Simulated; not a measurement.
# TaW5: one candidate of a structure search, part 3 of 3

The task: take a trial cell of TaW5 to zero force and stress.

DFT PBE, scalar-relativistic, plane waves, PAW. Earlier steps stand in the parts before.

## Step 4: Relaxation on the finer mesh

The end of the coarse run is made exact in the group found at a tolerance of 0.06 Å and reduced to its primitive cell.

input.yaml reads:

```yaml
crystal:
  lattice:
    - [3.1925878365, 0.0, 0.0]
    - [0.0, 3.1925878365, 0.0]
    - [0.0, 0.0, 9.645312901]
  atoms:
    - { symbol: Ta, position: [0.0, 0.0, 0.0] }
    - { symbol: W, position: [0.5, 0.5, 0.1715633996] }
    - { symbol: W, position: [0.0, 0.0, 0.3347050946] }
    - { symbol: W, position: [0.5, 0.5, 0.5] }
    - { symbol: W, position: [0.0, 0.0, 0.6652949054] }
    - { symbol: W, position: [0.5, 0.5, 0.8284366004] }
basis:
  ecutwfc: 420
kpoints:
  mp_grid: { grid: [12, 12, 4] }
hamiltonian:
  xc: pbe
scf:
  occupations: { method: gaussian, width: 0.1 }
output:
  forces: true
  stress: true
  eigenvalues: true
relax:
  adjacent_minimum: "off"
  f_tol: 0.01
  max_steps: 80
  cell: { stress_tol: 0.05 }
```

Launch:

```sh
$ dft run input.yaml --threads 1 --pin off --max-ram 2560MiB --backend cpu --events-out ev --progress --plain --runs-dir out
```

Output:

```text
Warning: RAYON_NUM_THREADS=1 ignored (pool sized by the plan → 1); use --threads N
Engine: dft, x86_64-unknown-linux-gnu
Pseudopotentials: kind: paw
Pseudopotential: Ta, paw, valence charge 13, recommended cutoff 420 eV (normal), Ta.paw
Pseudopotential: W, paw, valence charge 14, recommended cutoff 420 eV (normal), W.paw
Functional definition: PBE
  parameter kappa = 0.804
  parameter beta = 0.06672455060314922
  exchange = pbe_x(kappa = kappa, mu = beta*pi^2/3)
  correlation = pbe_c(beta = beta)
Crystal: 6 atoms, lattice volume = 98.311 Å³
Basis set: ecut = 420 eV, 1897 PW (Γ), exchange–correlation on 48×48×144 points (8 copies of the dense FFT grid, shifted against one another)
Bands: 50, of which v1, the nominal top of the filled ones, is band 42 counted from 1 (41 counted from 0)
Symmetry: 16 space group operations
Space group: P4/mmm (ITA 123), of the structure as read, at distance tolerance 4.6e-5 Å
k-points: 84 of 576
Non-local potential: Ta, projectors of the file, l = 0: 3, l = 1: 2, l = 2: 2, l = 3: 1
Non-local potential: W, projectors of the file, l = 0: 3, l = 1: 2, l = 2: 2, l = 3: 1
PAW form: soft (Blöchl's): semilocal exchange-correlation on the pseudo side does not see the compensation charge
PAW one-centre angular grid: Ta, 590 points (default); XC on 64 Gauss nodes
PAW one-centre angular grid: W, 590 points (default); XC on 64 Gauss nodes
Initial density: superposition of atomic densities (neutral atoms: chi_scale 0, normalization atom), corrected by the library's trained network
Initial wavefunctions: pseudopotential atomic-orbital guess
Functional: x = pbe(κ = 0.804, μ = 0.2195149727645171), c = pbe(β = 0.06672455060314922)
SCF iter   1: F=—  HF=-61856.760815 eV  |F-HF|=—  |Δ(HF+E_count)|=         —  Δρ=4.30e-3  dr2=6.64e-2  ethr=1.77e-3  ⟨swp⟩=4.1  Hψ=15098  notcnv=0
preconditioner: auto → Kerker (q_TF=auto, 2.652 Å⁻¹)  [metal: Δε(μ)=0.010 eV  Ē_g=5.007 eV  σ=0.100 eV  W_gap=0.06  n_scr=28 (ndim 8)  ℏωp=22.2 eV  f_vac=0.000  D(μ)=2.64/eV (n_scr^D=18)]
SCF iter   2: F=—  HF=-61856.755526 eV  |F-HF|=—  |Δ(HF+E_count)|=   5.29e-3  Δρ=2.29e-3  dr2=2.18e-2  ethr=8.01e-5  ⟨swp⟩=1.0  Hψ=4872  notcnv=0
SCF iter   3: F=—  HF=-61856.753367 eV  |F-HF|=—  |Δ(HF+E_count)|=   2.16e-3  Δρ=3.19e-4  dr2=5.82e-4  ethr=2.62e-5  ⟨swp⟩=2.0  Hψ=4933  notcnv=0
SCF iter   4: F=—  HF=-61856.753286 eV  |F-HF|=—  |Δ(HF+E_count)|=   8.15e-5  Δρ=6.84e-5  dr2=1.35e-5  ethr=7.01e-7  ⟨swp⟩=2.0  Hψ=5388  notcnv=0
SCF iter   5: F=—  HF=-61856.753278 eV  |F-HF|=—  |Δ(HF+E_count)|=   8.33e-6  Δρ=1.55e-5  dr2=4.86e-7  ethr=1.62e-8  ⟨swp⟩=2.0  Hψ=5261  notcnv=0
SCF iter   6: F=-61856.753277 eV  HF=-61856.753277 eV  |F-HF|=8.45e-9  |Δ(HF+E_count)|=   3.52e-8  Δρ=2.85e-6  dr2=1.32e-8  ethr=1.20e-10  ⟨swp⟩=9.6  Hψ=16798  notcnv=0
SCF 1 converged in 6 iterations: F = -61856.753277 eV  dr2 = 1.32e-8
relax step   1: F+E_penalty+E_count = -61856.75327748 eV  Δ(F+E_penalty+E_count) = +0.000e0 eV  max|allowed force component| = 2.663e-2 eV/Å  Δτ_max = 0.0000 Å  P = +0.696 GPa  Ω = 98.311 Å³  (6 SCF iters, dr2 threshold 1.00e-7 eV, accepted)
Crystal: 6 atoms, lattice volume = 99.358 Å³
Basis set: ecut = 420 eV, 1913 PW (Γ), exchange–correlation on 48×48×144 points (8 copies of the dense FFT grid, shifted against one another)
Initial density: handed on by an earlier stage of this run
Initial wavefunctions: those handed on with the density
iter 1 solved again at ethr=4.23e-5 eV; its pass at ethr=3.10e-3 eV (dr2=3.51e-2 eV) is discarded
SCF iter   1: F=—  HF=-61856.743855 eV  |F-HF|=—  |Δ(HF+E_count)|=         —  Δρ=2.10e-3  dr2=3.55e-2  ethr=4.23e-5  ⟨swp⟩=1.1  Hψ=18290  notcnv=0
preconditioner: auto → Kerker (q_TF=auto, 2.648 Å⁻¹)  [metal: Δε(μ)=0.023 eV  Ē_g=4.946 eV  σ=0.100 eV  W_gap=0.13  n_scr=28 (ndim 8)  ℏωp=22.0 eV  f_vac=0.000  D(μ)=2.73/eV (n_scr^D=18)]
SCF iter   2: F=—  HF=-61856.742590 eV  |F-HF|=—  |Δ(HF+E_count)|=   1.26e-3  Δρ=1.22e-3  dr2=1.34e-2  ethr=4.23e-5  ⟨swp⟩=1.0  Hψ=4200  notcnv=0
SCF iter   3: F=—  HF=-61856.741821 eV  |F-HF|=—  |Δ(HF+E_count)|=   7.69e-4  Δρ=1.72e-4  dr2=1.48e-4  ethr=1.61e-5  ⟨swp⟩=1.5  Hψ=4300  notcnv=0
SCF iter   4: F=—  HF=-61856.741797 eV  |F-HF|=—  |Δ(HF+E_count)|=   2.40e-5  Δρ=4.11e-5  dr2=3.92e-6  ethr=1.79e-7  ⟨swp⟩=2.0  Hψ=5212  notcnv=0
iter 5 did not close the SCF: its close was put off for the readings that it lacked (scf_convergence_deferred on its scf_iter line)
SCF iter   5: F=-61856.741796 eV  HF=-61856.741796 eV  |F-HF|=1.80e-8  |Δ(HF+E_count)|=   6.36e-7  Δρ=8.30e-6  dr2=5.55e-8  ethr=4.72e-9  ⟨swp⟩=2.0  Hψ=5588  notcnv=0
SCF iter   6: F=-61856.741796 eV  HF=-61856.741796 eV  |F-HF|=1.21e-9  |Δ(HF+E_count)|=   6.58e-9  Δρ=1.58e-6  dr2=2.55e-9  ethr=6.69e-11  ⟨swp⟩=3.6  Hψ=13873  notcnv=0
the search or the solves at the SCF's close seem to have found levels that the self-consistency loop had missed (the run counts 2). By its estimate they hold under 1e-12 electrons; where the run keeps them, the occupations were computed again with them
SCF 2 converged in 6 iterations: F = -61856.741796 eV  dr2 = 2.55e-9
relax step   2: F+E_penalty+E_count = -61856.74179629 eV  Δ(F+E_penalty+E_count) = +1.148e-2 eV  max|allowed force component| = 6.423e-2 eV/Å  Δτ_max = 0.0030 Å  P = -2.318 GPa  Ω = 99.358 Å³  energy of the carried Pulay correction = -4.634e-4 eV  (6 SCF iters, dr2 threshold 6.00e-7 eV, rejected (line search))
Crystal: 6 atoms, lattice volume = 98.550 Å³
iter 1 solved again at ethr=2.70e-5 eV; its pass at ethr=3.10e-3 eV (dr2=2.24e-2 eV) is discarded
SCF iter   1: F=—  HF=-61856.755487 eV  |F-HF|=—  |Δ(HF+E_count)|=         —  Δρ=1.65e-3  dr2=2.25e-2  ethr=2.70e-5  ⟨swp⟩=1.6  Hψ=18250  notcnv=0
preconditioner: auto → Kerker (q_TF=auto, 2.651 Å⁻¹)  [metal: Δε(μ)=0.005 eV  Ē_g=4.996 eV  σ=0.100 eV  W_gap=0.03  n_scr=28 (ndim 8)  ℏωp=22.1 eV  f_vac=0.000  D(μ)=2.66/eV (n_scr^D=18)]
SCF iter   2: F=—  HF=-61856.754703 eV  |F-HF|=—  |Δ(HF+E_count)|=   7.85e-4  Δρ=9.65e-4  dr2=8.61e-3  ethr=2.70e-5  ⟨swp⟩=1.0  Hψ=4200  notcnv=0
SCF iter   3: F=—  HF=-61856.754217 eV  |F-HF|=—  |Δ(HF+E_count)|=   4.86e-4  Δρ=1.37e-4  dr2=7.64e-5  ethr=1.04e-5  ⟨swp⟩=1.5  Hψ=4304  notcnv=0
SCF iter   4: F=—  HF=-61856.754203 eV  |F-HF|=—  |Δ(HF+E_count)|=   1.33e-5  Δρ=2.91e-5  dr2=1.68e-6  ethr=9.20e-8  ⟨swp⟩=2.0  Hψ=5442  notcnv=0
SCF iter   5: F=—  HF=-61856.754198 eV  |F-HF|=—  |Δ(HF+E_count)|=   5.14e-6  Δρ=5.57e-6  dr2=3.82e-8  ethr=2.02e-9  ⟨swp⟩=2.0  Hψ=5615  notcnv=0
SCF iter   6: F=—  HF=-61856.754198 eV  |F-HF|=—  |Δ(HF+E_count)|=   3.06e-9  Δρ=1.09e-6  dr2=7.10e-10  ethr=4.60e-11  ⟨swp⟩=2.1  Hψ=6163  notcnv=0
SCF iter   7: F=-61856.754198 eV  HF=-61856.754198 eV  |F-HF|=2.18e-11  |Δ(HF+E_count)|=  7.28e-11  Δρ=1.65e-7  dr2=2.75e-11  ethr=1.00e-12  ⟨swp⟩=6.4  Hψ=17302  notcnv=0
SCF 3 converged in 7 iterations: F = -61856.754198 eV  dr2 = 2.75e-11
relax step   3: F+E_penalty+E_count = -61856.75419820 eV  Δ(F+E_penalty+E_count) = -9.207e-4 eV  max|allowed force component| = 2.668e-3 eV/Å  Δτ_max = 0.0012 Å  P = -0.018 GPa  Ω = 98.550 Å³  energy of the carried Pulay correction = -1.064e-4 eV  (7 SCF iters, accepted)
Initial wavefunctions: pseudopotential atomic-orbital guess (no wavefunctions were taken with the density)
iter 1 solved again at ethr=6.13e-9 eV; its pass at ethr=3.10e-3 eV (dr2=5.09e-6 eV) is discarded
SCF iter   1: F=—  HF=-61856.754309 eV  |F-HF|=—  |Δ(HF+E_count)|=         —  Δρ=8.67e-5  dr2=1.61e-7  ethr=6.13e-9  ⟨swp⟩=4.2  Hψ=28475  notcnv=0
preconditioner: auto → Kerker (q_TF=auto, 2.651 Å⁻¹)  [metal: Δε(μ)=0.004 eV  Ē_g=4.995 eV  σ=0.100 eV  W_gap=0.02  n_scr=28 (ndim 8)  ℏωp=22.1 eV  f_vac=0.000  D(μ)=2.67/eV (n_scr^D=18)]
SCF iter   2: F=—  HF=-61856.754312 eV  |F-HF|=—  |Δ(HF+E_count)|=   3.18e-6  Δρ=4.41e-5  dr2=4.19e-8  ethr=1.94e-10  ⟨swp⟩=1.8  Hψ=4642  notcnv=0
iter 3 did not close the SCF: its close was put off for the readings that it lacked (scf_convergence_deferred on its scf_iter line)
SCF iter   3: F=-61856.754315 eV  HF=-61856.754315 eV  |F-HF|=1.46e-11  |Δ(HF+E_count)|=   2.65e-6  Δρ=2.34e-7  dr2=1.33e-11  ethr=5.05e-11  ⟨swp⟩=1.0  Hψ=4200  notcnv=0
iter 4 did not close the SCF: its close was put off for the readings that it lacked (scf_convergence_deferred on its scf_iter line)
SCF iter   4: F=-61856.754315 eV  HF=-61856.754315 eV  |F-HF|=2.18e-11  |Δ(HF+E_count)|=  2.91e-11  Δρ=7.80e-8  dr2=2.17e-12  ethr=1.00e-12  ⟨swp⟩=1.8  Hψ=4594  notcnv=0
iter 5 did not close the SCF: its close was put off for the readings that it lacked (scf_convergence_deferred on its scf_iter line)
SCF iter   5: F=-61856.754315 eV  HF=-61856.754315 eV  |F-HF|=1.46e-11  |Δ(HF+E_count)|=    0.00e0  Δρ=2.32e-8  dr2=2.10e-13  ethr=1.00e-12  ⟨swp⟩=1.0  Hψ=4200  notcnv=0
iter 6 did not close the SCF: its close was put off for the readings that it lacked (scf_convergence_deferred on its scf_iter line)
SCF iter   6: F=-61856.754315 eV  HF=-61856.754315 eV  |F-HF|=0.00e0  |Δ(HF+E_count)|=  1.46e-11  Δρ=5.96e-9  dr2=3.22e-14  ethr=1.00e-12  ⟨swp⟩=1.0  Hψ=4200  notcnv=0
SCF iter   7: F=-61856.754315 eV  HF=-61856.754315 eV  |F-HF|=0.00e0  |Δ(HF+E_count)|=    0.00e0  Δρ=2.01e-9  dr2=4.59e-15  ethr=1.00e-12  ⟨swp⟩=2.0  Hψ=9949  notcnv=0
SCF 4 converged in 7 iterations: F = -61856.754315 eV  dr2 = 4.59e-15
relax step   4: F+E_penalty+E_count = -61856.75431507 eV  Δ(F+E_penalty+E_count) = -1.169e-4 eV  max|allowed force component| = 2.668e-3 eV/Å  Δτ_max = 0.0000 Å  P = -0.018 GPa  Ω = 98.550 Å³  stress off target by 2.55e-2 GPa  SCF on the basis re-selected at this cell (its energy is not comparable with the rows above)  (7 SCF iters)
basis re-selected at this cell: Δ(F+E_penalty+E_count) = -1.169e-4 eV, ΔP = +0.000 GPa vs the last step (what re-selecting the basis moved, of the pressure what is left beyond the Pulay correction that the steps carried, after the strain that the cell walked since its last selection, with what the two solves' SCF thresholds leave and, on support functions, any second-order correction that the steps lacked; it is no measure of the basis error at this ecutwfc). This SCF's stress stands 2.55e-2 GPa from its target on what of the cell is left free (relax.cell.stress_tol is 5.00e-2 GPa) and its largest allowed force component is 2.67e-3 eV/Å (relax.f_tol is 1.00e-2 eV/Å): within both
SCF converged after 7 iterations
Free energy (F): -61856.754315 eV
Harris-Foulkes:  -61856.754315 eV  (|F-HF|=0.00e0)
Internal energy: -61856.740956 eV  (E = F + TS)
E sigma→0 (E₀):  -61856.747636 eV
Entropy (-TS):   -0.013359 eV (-2.226 meV/atom)
Fermi energy:    21.455473 eV
--- Per-component energies (eV) ---
  E_band       = -544.446789
  E_kinetic    = 2613.095657
  E_local      = -3646.113677  (includes V_loc(G=0)·N_el)
  E_nonlocal   = 16.911192
  E_hartree    = 1303.291854
  E_xc         = -1552.582584
  E_vxc        = -1397.253994  (∫ρ·V_xc dr)
  E_paw        = -51208.855202  (= ΣΔE_a)
  E_vpaw       = -737.669524  (= ΣTr[D̂ρ^β])
  E_aug_tail   = -0.000154  (compensation charges beyond the density's cutoff)
  E_ewald      = -9382.488042
  E_smearing   = -0.013359  (= −TS)
  E_closure    = 0.000000  (closes the sum)
  Σ components = -61856.754315   (vs F -61856.754315, Δ=0.00e0)
--- Forces (eV/Å), atoms counted from 1 ---
  atom   1  Ta     0.00000000     0.00000000     0.00000000
  atom   2  W      0.00000000     0.00000000    -0.00173203
  atom   3  W      0.00000000     0.00000000     0.00266769
  atom   4  W      0.00000000     0.00000000     0.00000000
  atom   5  W      0.00000000     0.00000000    -0.00266769
  atom   6  W      0.00000000     0.00000000     0.00173203
  max |Σ_I F_I| component: 1.90e-19 eV/Å
--- Stress (GPa, compression-positive) ---
       -0.025474       0.000000       0.000000
        0.000000      -0.025474       0.000000
        0.000000       0.000000      -0.003398
  P = ⅓ Tr σ = -0.0181 GPa (-0.181 kbar)
--- Band table (eV; the first three rows and the last of 84) ---
  k-point 0: bands = ["-52.5413", "-52.4434", "-52.3903", "-52.1585", "-52.1558", "-45.9073", "-17.0008", "-16.9632", "-16.9632", "-16.8658", "-16.7260", "-16.7260", "-16.6287", "-16.4786", "-16.4786", "-16.3828", "-16.2157", "-16.2157", "-16.2099", "-16.1734", "-16.1734", "-12.4926", "-12.3060", "-12.3060", "12.2857", "14.5543", "14.7418", "16.1154", "16.1407", "17.3575", "17.3598", "17.4872", "17.7536", "20.4155", "20.4155", "20.5427", "20.5815", "20.5815", "20.9730", "20.9730", "21.0697", "21.2310", "21.5913", "22.2072", "22.6398", "22.6398", "22.9948", "22.9948", "23.9616", "24.0741"]
  k-point 1: bands = ["-52.5413", "-52.4435", "-52.3903", "-52.1586", "-52.1556", "-45.9073", "-17.0016", "-16.9626", "-16.9626", "-16.8590", "-16.7286", "-16.7286", "-16.6448", "-16.4740", "-16.4740", "-16.3652", "-16.2250", "-16.2250", "-16.2174", "-16.1668", "-16.1668", "-12.4927", "-12.3061", "-12.3061", "12.4398", "13.7133", "15.6789", "16.1813", "16.2550", "16.9744", "17.1174", "17.3160", "18.3023", "20.1225", "20.3992", "20.3992", "20.5861", "20.6155", "20.6155", "21.0578", "21.0578", "21.3643", "22.0288", "22.0288", "22.1781", "22.5666", "23.8145", "23.8145", "23.8271", "24.0089"]
  k-point 2: bands = ["-52.5413", "-52.4436", "-52.3902", "-52.1587", "-52.1555", "-45.9073", "-17.0023", "-16.9620", "-16.9620", "-16.8515", "-16.7311", "-16.7311", "-16.6605", "-16.4693", "-16.4693", "-16.3471", "-16.2328", "-16.2328", "-16.2266", "-16.1617", "-16.1617", "-12.4929", "-12.3061", "-12.3061", "12.7588", "13.1271", "16.2856", "16.4299", "16.5933", "16.6551", "16.7164", "16.9082", "19.0251", "19.2831", "20.3890", "20.3890", "20.6372", "20.6372", "20.6436", "21.1948", "21.2395", "21.2395", "21.6165", "21.6165", "22.9501", "23.0292", "23.3077", "23.5253", "24.0705", "24.6268"]
  k-point 83: bands = ["-52.4688", "-52.4212", "-52.4171", "-52.1538", "-52.1512", "-45.8841", "-17.2878", "-17.2878", "-17.0005", "-17.0005", "-16.7443", "-16.7167", "-16.6421", "-16.6421", "-16.6074", "-16.4385", "-16.3881", "-16.3478", "-16.3478", "-16.2042", "-16.2042", "-12.5409", "-12.5409", "-12.4666", "16.1122", "16.1647", "16.5248", "16.5488", "18.1614", "18.1614", "18.3630", "18.3630", "18.8788", "18.8989", "18.8989", "18.9851", "19.0565", "19.0565", "21.4089", "21.4089", "21.6188", "21.6188", "23.8324", "23.8573", "24.3559", "24.3762", "24.6036", "24.6122", "24.6933", "24.8426"]
--- Relaxed structure (3 steps of the walk, 2 accepted, 1 SCFs on fresh bases) ---
  F+E_penalty+E_count = -61856.75431507 eV   max|allowed force component| = 2.668e-3 eV/Å   (the final SCF, on the basis selected at the relaxed cell)
  cell:  # Å, volume = 98.5505 Å³
    - [3.198460248703965, -3.3306014914091027e-35, 0.0]
    - [-3.3306014914091027e-35, 3.198460248703965, 0.0]
    - [0.0, 0.0, 9.633336248237784]
  atoms:
    - { symbol: Ta, position: [-1.2273161157678798e-38, 2.4546322315357596e-38, 0.0] }
    - { symbol: W, position: [0.5, 0.5, 0.1714363550014801] }
    - { symbol: W, position: [-1.2273161157678798e-38, -4.9092644630715184e-39, 0.33473255106224675] }
    - { symbol: W, position: [0.5, 0.5, 0.5] }
    - { symbol: W, position: [-1.2273161157678798e-38, -4.9092644630715184e-39, 0.6652674489377532] }
    - { symbol: W, position: [0.5, 0.5, 0.8285636449985199] }
```

It took 2.9 min on 1 thread of Intel Xeon at 2.50GHz (Skylake/Cascade Lake), shared host; peak memory 0.61 GiB.

Step by step:

| step | energy from step 1 (eV/cell) | largest force component (eV/Å) | pressure (GPa) | volume (Å³) |
| --- | --- | --- | --- | --- |
| 1 | 0.0000 | 0.0266 | 0.70 | 98.31 |
| 2 | 0.0115 | 0.0642 | -2.32 | 99.36 |
| 3 | -0.0009 | 0.0027 | -0.02 | 98.55 |
| 4 | -0.0010 | 0.0027 | -0.02 | 98.55 |

Step 1 is the start. Step 4 repeats the geometry before it on a plane-wave basis chosen anew for that cell, so its energy need not be comparable with the rows above. Step 2 was tried and not accepted.

|  | before | after | change |
| --- | --- | --- | --- |
| a (Å) | 3.193 | 3.198 | +0.2 % |
| b (Å) | 3.193 | 3.198 | +0.2 % |
| c (Å) | 9.645 | 9.633 | -0.1 % |
| volume (Å³/atom) | 16.39 | 16.43 | +0.2 % |
| shortest distance (Å) | 2.752 | 2.755 | +0.1 % |
| space group (0.01 Å) | P4/mmm | P4/mmm | same |

Forces and stress were held to the start's 16 operations: a distortion of lower symmetry was not tested.

## Step 5: Changed: pseudopotentials.kind nc, pseudopotentials.accuracy standard

input.yaml reads:

```yaml
crystal:
  lattice:
    - [3.1984602487, 0.0, 0.0]
    - [0.0, 3.1984602487, 0.0]
    - [0.0, 0.0, 9.6333362482]
  atoms:
    - { symbol: Ta, position: [0.0, 0.0, 0.0] }
    - { symbol: W, position: [0.5, 0.5, 0.171436355] }
    - { symbol: W, position: [0.0, 0.0, 0.3347325511] }
    - { symbol: W, position: [0.5, 0.5, 0.5] }
    - { symbol: W, position: [0.0, 0.0, 0.6652674489] }
    - { symbol: W, position: [0.5, 0.5, 0.828563645] }
basis:
  ecutwfc: 420
kpoints:
  mp_grid: { grid: [12, 12, 4] }
hamiltonian:
  xc: pbe
  pseudopotentials: { kind: nc, accuracy: standard }
scf:
  occupations: { method: gaussian, width: 0.1 }
output:
  forces: true
  eigenvalues: true
  stress: true
```

Launch:

```sh
$ dft run input.yaml --threads 1 --pin off --max-ram 2560MiB --backend cpu --events-out ev --progress --plain --runs-dir out
```

Output (excerpt; [...] marks lines left out):

```text
Warning: basis.ecutwfc = 420 eV is below the records' recommended 1006.821291 eV, and the density's cutoff is lower with it unless basis.ecutrho_ratio is high enough to keep the records' density cutoff: compare with a run at a higher cutoff
Warning: RAYON_NUM_THREADS=1 ignored (pool sized by the plan → 1); use --threads N
[...]
Pseudopotentials: kind: nc
Pseudopotential: Ta, nc, valence charge 13, recommended cutoff 789.130201 eV (normal), Ta.nc.paw (PseudoDojo's, or run here from an input of PseudoDojo's; its table is named by hamiltonian.pseudopotentials.accuracy)
[...]
--- Forces (eV/Å), atoms counted from 1 ---
  atom   1  Ta     0.00000000    -0.00000000     0.00000000
  atom   2  W      0.00000000     0.00000000    -0.02544047
  atom   3  W      0.00000000     0.00000000     0.00003146
  atom   4  W      0.00000000    -0.00000000     0.00000000
  atom   5  W      0.00000000     0.00000000    -0.00003146
  atom   6  W      0.00000000     0.00000000     0.02544047
[...]
--- Stress (GPa, compression-positive) ---
        0.537698       0.000000       0.000000
        0.000000       0.537698       0.000000
        0.000000       0.000000       0.507255
  P = ⅓ Tr σ = 0.5276 GPa (5.276 kbar)
--- Band table (eV; the first three rows and the last of 84) ---
[...]
```

Run time: 53 s. Hardware: 1 thread of Intel Xeon at 2.50GHz (Skylake/Cascade Lake), shared host; peak memory 0.5 GiB.

```tsv
run	ending	energy change	pressure (GPa)	gap (eV)	force (eV/Å)	cycles	time
step 4	converged	-	0.0	0.00	0.00	-	2.9 min
variant	converged	not comparable	0.5	0.00	0.03	10	53 s
```

After a change of potentials the difference of the totals has no physical meaning; the pressure goes from 0.0 to 0.5 GPa and the largest force goes from 0.00 to 0.03 eV/Å. The cutoff is far under what these potentials recommend, so these values carry a basis error that can be large.

## Step 6: Summary of results

This closing draws on all 3 parts. Changes of volume or cell count from the first structure of part 1.

```
                              quantity                                                                      value
symmetry at the end (tolerance 0.05 Å)                                               space group P4/mmm (No. 123)
                     conventional cell  a = 3.198 Å, b = 3.198 Å, c = 9.633 Å, α = 90.00°, β = 90.00°, γ = 90.00°
                                volume                                                              16.43 Å³/atom
              energy over the elements                                                              -0.06 eV/atom
                       gap on the mesh                                                               none (metal)
```

The space group P4/mmm (No. 123) is kept, and the volume per atom shrinks by 4.7 % from the first guess. It lies below the elements, which doesn't yet make it stable: competing phases were not computed in this session. No finished test with a distortion of lower symmetry is shown, so the end may be a saddle point. The runs treat Ta, W without spin-orbit coupling.
